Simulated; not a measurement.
# Ni3Sn: the cost of one run

Computed with an electronic-structure code (DFT PBEsol, scalar-relativistic, plane waves, PAW, unless a step's input says otherwise).

**1. Starting point**

It takes space group Pm-3m (No. 221, cubic). Conventional cell: a = 3.677 Å, b = 3.677 Å, c = 3.677 Å, α = 90.00°, β = 90.00°, γ = 90.00°. Around Ni (site symmetry 4/mmm) lie 8 Ni at 2.60 Å and 4 Sn at 2.60 Å. Sn (site symmetry m-3m) is surrounded by 12 Ni at 2.60 Å.

Coordinates:

```xyz
4
Lattice="3.6771 0.0000 0.0000 0.0000 3.6771 0.0000 0.0000 0.0000 3.6771" Properties=species:S:1:pos:R:3 pbc="T T T"
Ni    0.0000    1.8385    1.8385
Ni    1.8385    0.0000    1.8385
Ni    1.8385    1.8385    0.0000
Sn    0.0000    0.0000    0.0000
```

It is the result of an earlier relaxation at this level (volume 12.43 Å³/atom; gap on the mesh: none (metal)).

**2. Reference cell for the strains**

Input file input.yaml:

```yaml
crystal:
  lattice:
    - [3.6770649244, 0.0, 0.0]
    - [0.0, 3.6770649244, 0.0]
    - [0.0, 0.0, 3.6770649244]
  atoms:
    - { symbol: Ni, position: [0.0, 0.5, 0.5] }
    - { symbol: Ni, position: [0.5, 0.0, 0.5] }
    - { symbol: Ni, position: [0.5, 0.5, 0.0] }
    - { symbol: Sn, position: [0.0, 0.0, 0.0] }
basis:
  ecutwfc: 420
kpoints:
  mp_grid: { grid: [14, 14, 14] }
hamiltonian:
  xc: pbesol
scf:
  occupations: { method: gaussian, width: 0.1 }
output:
  forces: true
  stress: true
  eigenvalues: true
```

On the command line:

```sh
$ dft run input.yaml --threads 1 --pin off --max-ram 2560MiB --backend cpu --events-out ev --progress --plain --runs-dir out
```

What time and memory should one allow on 1 thread of Intel Xeon Platinum 8175M at 2.50GHz (Skylake/Cascade Lake), shared host?

About 14 s, with a peak of 0.52 GiB.
